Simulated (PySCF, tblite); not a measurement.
# C₄H₅F₃SeSi: geometry, infrared bands and NMR shifts

What infrared bands and NMR shifts should C₄H₅F₃SeSi (`C=C[Se][SiH2]C(F)=C(F)F`) show?

The runs use tblite 0.8.0 and PySCF 2.14.0, with density-fitted response routines of our own; the level of theory stands in each step. All values are computed, except where a source is named. Atoms are numbered from 0 throughout.

## Step 1: The starting structure

14 atoms, charge 0, multiplicity 1; geometry from: force field or distance geometry start.

Bonds of the start (Å): C0–C1 1.34, C1–Se2 1.91, Se2–Si3 2.28, Si3–C4 1.85, C4–F5 1.36, C4–C6 1.32, C6–F7 1.36, C6–F8 1.36, C0–H9 1.08, C0–H10 1.09, C1–H11 1.09, Si3–H12 1.48, Si3–H13 1.47.

## Step 2: Geometry optimisation with GFN2-xTB

Job settings and geometry (Å):

```
{"job": {"kind": "relax", "xc": "GFN2-xTB", "basis": "xTB"}, "charge": 0, "multiplicity": 1}
C      3.237300    -0.231300     0.675000
C      2.360000    -1.020100     0.043400
Se     0.518600    -1.139800     0.525600
Si    -0.575600     0.799000     0.042900
C     -2.372400     0.711200     0.458100
F     -3.038700     1.869800     0.701700
C     -2.980900    -0.464700     0.479000
F     -2.290900    -1.608500     0.229400
F     -4.303100    -0.461400     0.784700
H      4.253300    -0.265300     0.309900
H      2.917900     0.409200     1.495500
H      2.722900    -1.654200    -0.769000
H      0.002400     1.841900     0.922000
H     -0.451400     1.213800    -1.360400
```

Launch:

```bash
> OMP_NUM_THREADS=1 python probes_run.py task.json out
```

This one command runs all jobs of the session in turn.

The program printed:

```text
step      E/eV     max force
  0    -820.21623    2.051
  1    -820.38154    1.415
  2    -820.54715    1.136
  3    -820.61466    0.707
  4    -820.64517    0.394
  5    -820.65664    0.511
  6    -820.66807    0.326
  7    -820.67738    0.250
  8    -820.68475    0.239
  9    -820.68981    0.256
 10    -820.69475    0.191
 11    -820.69856    0.216
 12    -820.70128    0.162
 13    -820.70345    0.158
 14    -820.70618    0.223
 15    -820.70991    0.241
 16    -820.71379    0.222
 17    -820.71629    0.136
 18    -820.71764    0.109
 19    -820.71870    0.110
 20    -820.71989    0.144
 21    -820.72137    0.166
 22    -820.72306    0.132
 23    -820.72490    0.122
 24    -820.72702    0.155
 25    -820.72975    0.169
 26    -820.73292    0.199
 27    -820.73579    0.165
 28    -820.73788    0.117
 29    -820.73955    0.127
 30    -820.74152    0.171
 31    -820.74413    0.187
 32    -820.74693    0.165
 33    -820.74926    0.156
 34    -820.75106    0.117
 35    -820.75249    0.097
 36    -820.75365    0.091
 37    -820.75461    0.094
 38    -820.75542    0.080
 39    -820.75617    0.073
 40    -820.75688    0.069
 41    -820.75757    0.063
 42    -820.75832    0.072
 43    -820.75914    0.084
 44    -820.76005    0.084
 45    -820.76105    0.084
 46    -820.76197    0.084
 47    -820.76276    0.076
 48    -820.76354    0.071
 49    -820.76429    0.088
 50    -820.76497    0.090
 51    -820.76562    0.104
 52    -820.76630    0.077
 53    -820.76725    0.089
 54    -820.76852    0.095
 55    -820.76978    0.094
 56    -820.77064    0.069
 57    -820.77117    0.060
 58    -820.77169    0.072
 59    -820.77240    0.060
 60    -820.77323    0.072
 61    -820.77388    0.067
 62    -820.77440    0.065
 63    -820.77493    0.067
 64    -820.77611    0.097
 65    -820.77755    0.120
 66    -820.77947    0.151
 67    -820.78141    0.138
 68    -820.78374    0.138
 69    -820.78644    0.125
 70    -820.78900    0.129
 71    -820.78823    0.320
 72    -820.79215    0.117
 73    -820.79338    0.097
 74    -820.79652    0.094
 75    -820.79914    0.164
 76    -820.80188    0.122
 77    -820.80395    0.096
 78    -820.80559    0.110
 79    -820.80663    0.139
 80    -820.80755    0.082
 81    -820.80811    0.061
 82    -820.80882    0.053
 83    -820.80939    0.074
 84    -820.81043    0.087
 85    -820.81161    0.096
 86    -820.81295    0.098
 87    -820.81436    0.076
 88    -820.81419    0.178
 89    -820.81552    0.062
 90    -820.81586    0.056
 91    -820.81660    0.048
 92    -820.81729    0.078
 93    -820.81826    0.084
 94    -820.81909    0.081
 95    -820.81958    0.048
 96    -820.81991    0.050
 97    -820.82024    0.050
 98    -820.82059    0.067
 99    -820.82096    0.069
100    -820.82145    0.066
101    -820.82216    0.092
102    -820.82334    0.111
103    -820.82519    0.154
104    -820.82737    0.157
105    -820.82942    0.158
106    -820.83122    0.136
107    -820.83336    0.102
108    -820.83437    0.358
109    -820.83657    0.102
110    -820.83751    0.070
111    -820.83782    0.079
112    -820.83847    0.040
113    -820.83865    0.041
114    -820.83892    0.036
115    -820.83910    0.037
116    -820.83930    0.036
117    -820.83951    0.045
118    -820.83969    0.027
119    -820.83981    0.019
120    -820.83987    0.018
121    -820.83992    0.018
122    -820.83997    0.018
123    -820.84005    0.022
124    -820.84014    0.025
125    -820.84025    0.023
126    -820.84037    0.023
127    -820.84046    0.022
128    -820.84050    0.014
129    -820.84052    0.011
130    -820.84054    0.008
```

Relaxation path: (not every step is listed)

```
step  energy from step 0 (eV)  largest force (eV/Å)
   0                   0.0000                2.0506
   1                  -0.1653                1.4152
   2                  -0.3309                1.1359
   3                  -0.3984                0.7071
   4                  -0.4289                0.3944
   5                  -0.4404                0.5115
   6                  -0.4518                0.3261
   7                  -0.4611                0.2499
   8                  -0.4685                0.2388
  19                  -0.5025                0.1101
  30                  -0.5253                0.1706
  41                  -0.5413                0.0626
  52                  -0.5501                0.0769
  63                  -0.5587                0.0667
  74                  -0.5803                0.0937
  85                  -0.5954                0.0958
  96                  -0.6037                0.0499
 107                  -0.6171                0.1019
 118                  -0.6235                0.0267
 125                  -0.6240                0.0226
 126                  -0.6241                0.0234
 127                  -0.6242                0.0225
 128                  -0.6243                0.0145
 129                  -0.6243                0.0108
 130                  -0.6243                0.0081
```

Distances of close pairs at the start and the end, largest changes first:

```csv
bond,before (Å),after (Å),change (Å)
Si3–C4,1.846,1.895,+0.049
C6–F8,1.357,1.325,-0.032
C6–F7,1.359,1.329,-0.030
Se2–Si3,2.278,2.259,-0.019
C0–C1,1.338,1.320,-0.018
Si3–H12,1.481,1.466,-0.015
C0–H10,1.089,1.077,-0.012
C1–H11,1.093,1.082,-0.011
```

The end geometry stands in the next job.

## Step 3: Infrared spectrum with GFN2-xTB

Job settings and geometry (Å):

```
{"job": {"kind": "ir", "xc": "GFN2-xTB", "basis": "xTB"}, "charge": 0, "multiplicity": 1}
C      2.961435     0.004362     0.201836
C      2.296594    -1.131284     0.093376
Se     0.416856    -1.396063     0.220108
Si    -0.316225     0.731083     0.425410
C     -2.209405     0.649390     0.416107
F     -2.812917     1.855005     0.376429
C     -2.980601    -0.425373     0.456226
F     -2.486870    -1.658899     0.499532
F     -4.304853    -0.464001     0.458674
H      4.034855     0.022672     0.110767
H      2.479468     0.949823     0.383958
H      2.805527    -2.068924    -0.084200
H      0.061927     1.359907     1.694633
H      0.053532     1.571830    -0.714973
```

The program printed:

```text
mode    cm-1     km/mol
  1      27.4      1.90
  2      42.0      0.10
  3      76.8      0.31
  4      95.0      1.83
  5     120.1      1.18
  6     136.0      1.92
  7     157.3      2.63
  8     237.2      2.39
  9     324.5     11.84
 10     337.8      4.49
 11     379.1     21.40
 12     434.4     33.43
 13     447.9     30.16
 14     460.2      1.50
 15     488.0     25.66
 16     531.3      8.76
 17     553.8     10.13
 18     586.6     18.62
 19     630.1     10.37
 20     678.5    513.68
 21     767.5    197.57
 22     862.1     12.91
 23     983.3     24.34
 24     991.2      7.74
 25    1014.8    107.69
 26    1157.8    152.19
 27    1181.9    261.22
 28    1225.6     19.54
 29    1386.1      3.69
 30    1642.5     59.67
 31    1732.7    264.82
 32    2233.4    255.29
 33    2253.2    159.74
 34    3047.5      8.35
 35    3095.7      7.41
 36    3122.8     32.84
```

The strongest bands and the atoms that carry them (share of the mass-weighted mode):

```
cm⁻¹  km/mol                               atoms
 678   513.7        H12 39 %, H13 38 %, Si3 14 %
 768   197.6                  H13 48 %, H12 48 %
1015   107.7  C4 39 %, F8 27 %, C6 17 %, F7 11 %
1158   152.2                    C4 66 %, F5 26 %
1182   261.2                    C6 70 %, F7 15 %
1733   264.8                    C6 55 %, C4 42 %
2233   255.3                            H12 90 %
2253   159.7                            H13 90 %
```

## Step 4: Shielding tensors: PBE0/pcSseg-1

Settings changed since step 3:

```diff
@@ -1,2 +1,2 @@
-{"job": {"kind": "ir", "xc": "GFN2-xTB", "basis": "xTB"}, "charge": 0, "multiplicity": 1}
+{"job": {"kind": "nmr", "xc": "PBE0", "basis": "pcSseg-1"}, "charge": 0, "multiplicity": 1}
 C      2.961435     0.004362     0.201836
```

Level: GIAO PBE0/pcSseg-1 NMR shielding, non-relativistic, gas phase.

The program printed:

```text
coarse grid: 62728 points
cycle   1  E = -3144.6608077588  dE =  2.782e-01  |g| = 9.944e-01  |ddm| = 3.725e+00
cycle   2  E = -3144.5410523023  dE =  1.198e-01  |g| = 1.210e+00  |ddm| = 1.225e+00
cycle   3  E = -3144.7632393831  dE = -2.222e-01  |g| = 2.315e-01  |ddm| = 9.096e-01
cycle   4  E = -3144.7720248332  dE = -8.785e-03  |g| = 5.979e-02  |ddm| = 2.126e-01
cycle   5  E = -3144.7725610553  dE = -5.362e-04  |g| = 2.580e-02  |ddm| = 6.765e-02
cycle   6  E = -3144.7726773031  dE = -1.162e-04  |g| = 4.350e-03  |ddm| = 1.966e-02
cycle   7  E = -3144.7726804509  dE = -3.148e-06  |g| = 2.063e-03  |ddm| = 4.401e-03
final grid: 131504 points
cycle   8  E = -3144.7726962734  dE =  1.576e-06  |g| = 3.357e-03  |ddm| = 4.271e-03
cycle   9  E = -3144.7726911086  dE =  5.165e-06  |g| = 5.716e-03  |ddm| = 6.792e-03
cycle  10  E = -3144.7726987952  dE = -7.687e-06  |g| = 4.320e-04  |ddm| = 4.479e-03
cycle  11  E = -3144.7726988306  dE = -3.540e-08  |g| = 5.045e-05  |ddm| = 3.412e-04
cycle  12  E = -3144.7726988310  dE = -4.047e-10  |g| = 7.972e-06  |ddm| = 4.299e-05
converged SCF energy = -3144.7726988310

GIAO shielding tensors (ppm)
atom      isotropic    diamagn.    paramagn.     s11        s22        s33       span
  0 C       61.768     255.715    -193.947    -49.132     78.063    156.372    205.505
  1 C       46.594     254.705    -208.111    -63.465     52.821    150.427    213.892
  2 Se    1873.837    3003.445   -1129.608   1409.842   1640.603   2571.066   1161.224
  3 Si     398.436     880.862    -482.426    360.715    395.736    438.857     78.143
  4 C       54.701     258.914    -204.213     14.383     67.264     82.456     68.073
  5 F      386.587     466.995     -80.408    302.880    385.327    471.553    168.673
  6 C       12.581     249.459    -236.879    -67.151     50.089     54.803    121.954
  7 F      286.455     476.665    -190.210    245.483    281.788    332.094     86.611
  8 F      250.175     467.113    -216.938    193.500    276.872    280.153     86.653
  9 H       25.886      27.011      -1.125     22.674     24.305     30.679      8.005
 10 H       26.307      32.614      -6.308     23.072     23.797     32.052      8.980
 11 H       25.183      29.101      -3.918     21.449     23.906     30.193      8.744
 12 H       26.229      29.038      -2.810     22.299     24.266     32.121      9.822
 13 H       26.328      29.777      -3.450     22.549     24.563     31.871      9.321
```

Run time: 71 s. Hardware: 1 thread of Arm Neoverse N1, shared host; peak memory 0.86 GiB.

Shifts follow as δ = σ(reference) − σ, with reference shieldings (ppm) from runs at the same level and on the same kind of geometry: ¹H TMS 31.72, ¹³C TMS 186.9, ²⁹Si TMS 349.2, ¹⁹F CFCl3 170.9, ⁷⁷Se Me2Se 1758. The references are single molecules in the gas phase, so shifts against H2O, NH3, PH3, H3PO4 or CFCl3 are not on the usual liquid scales and can be off by tens of ppm. Atoms listed in one row are averaged.

```
   atoms                            environment  σ (ppm)  δ (ppm)
      C6        fully substituted alkene carbon     12.6    174.3
      C1                              alkene CH     46.6    140.3
      C4        fully substituted alkene carbon     54.7    132.2
      C0                   terminal =CH2 carbon     61.8    125.2
     H11               hydrogen on an alkene CH    25.18     6.53
      H9     hydrogen on a terminal =CH2 carbon    25.89     5.83
H12, H13  hydrogen on a silicon bonded to C, Se    26.28     5.44
     H10     hydrogen on a terminal =CH2 carbon    26.31     5.41
     Se2               selenium bonded to C, Si     1874     -116
     Si3           silicon bonded to C, Se, 2 H    398.4    -49.3
      F8                       vinylic fluorine    250.2    -79.2
      F7                       vinylic fluorine    286.5   -115.5
      F5                       vinylic fluorine    386.6   -215.6
```

Charges from the same density, by scheme (e):

```csv
atoms,Mulliken,IAO,Hirshfeld,ESP fit
C0,-0.16,-0.33,-0.11,-0.46
C1,-0.24,-0.27,-0.07,-0.14
Se2,-0.26,-0.01,-0.02,-0.13
Si3,0.65,0.62,0.28,0.08
C4,-0.14,-0.08,-0.06,-0.03
F5,-0.27,-0.26,-0.08,-0.12
C6,0.57,0.52,0.15,0.33
F7,-0.24,-0.24,-0.05,-0.10
F8,-0.23,-0.23,-0.06,-0.13
```

Mayer bond orders: C0–C1 1.92, C1–Se2 1.04, Se2–Si3 0.96, Si3–C4 0.86, C4–F5 0.91, C4–C6 1.71, C6–F7 0.99, C6–F8 1.04.

## Step 5: Summary of results

```
                                                              quantity                           value
                             strongest single infrared mode (GFN2-xTB)            678 cm⁻¹, 514 km/mol
                                          zero-point energy (GFN2-xTB)                   47.8 kcal/mol
                                ¹³C shifts against TMS (PBE0/pcSseg-1)  174.3, 140.3, 132.2, 125.2 ppm
¹H shifts against TMS (PBE0/pcSseg-1, means over atoms taken as alike)      6.53, 5.83, 5.44, 5.41 ppm
                             ⁷⁷Se shifts against Me2Se (PBE0/pcSseg-1)                        -116 ppm
                               ²⁹Si shifts against TMS (PBE0/pcSseg-1)                       -49.3 ppm
                              ¹⁹F shifts against CFCl3 (PBE0/pcSseg-1)       -79.2, -115.5, -215.6 ppm
```

What this shows: The optimisation took 130 steps and gained 0.624 eV; among the close pairs (by a distance rule), Si3–C4 changed most, from 1.846 to 1.895 Å. All 36 modes are real, so the xTB geometry is a minimum. The strongest single mode, at 678 cm⁻¹, moves mainly H12 and H13. GFN2-xTB is a fitted tight-binding method: band positions and strengths are rough. Its intensities can rank the bands wrongly. The most deshielded hydrogen is H11 (hydrogen on an alkene CH), at 6.53 ppm: olefinic region. At PBE0/pcSseg-1: Shielding is most anisotropic at Se2 (span 1161 ppm, paramagnetic term -1130 ppm). Spin-orbit coupling is left out, which matters for shieldings and couplings at and beside the heavy atoms.
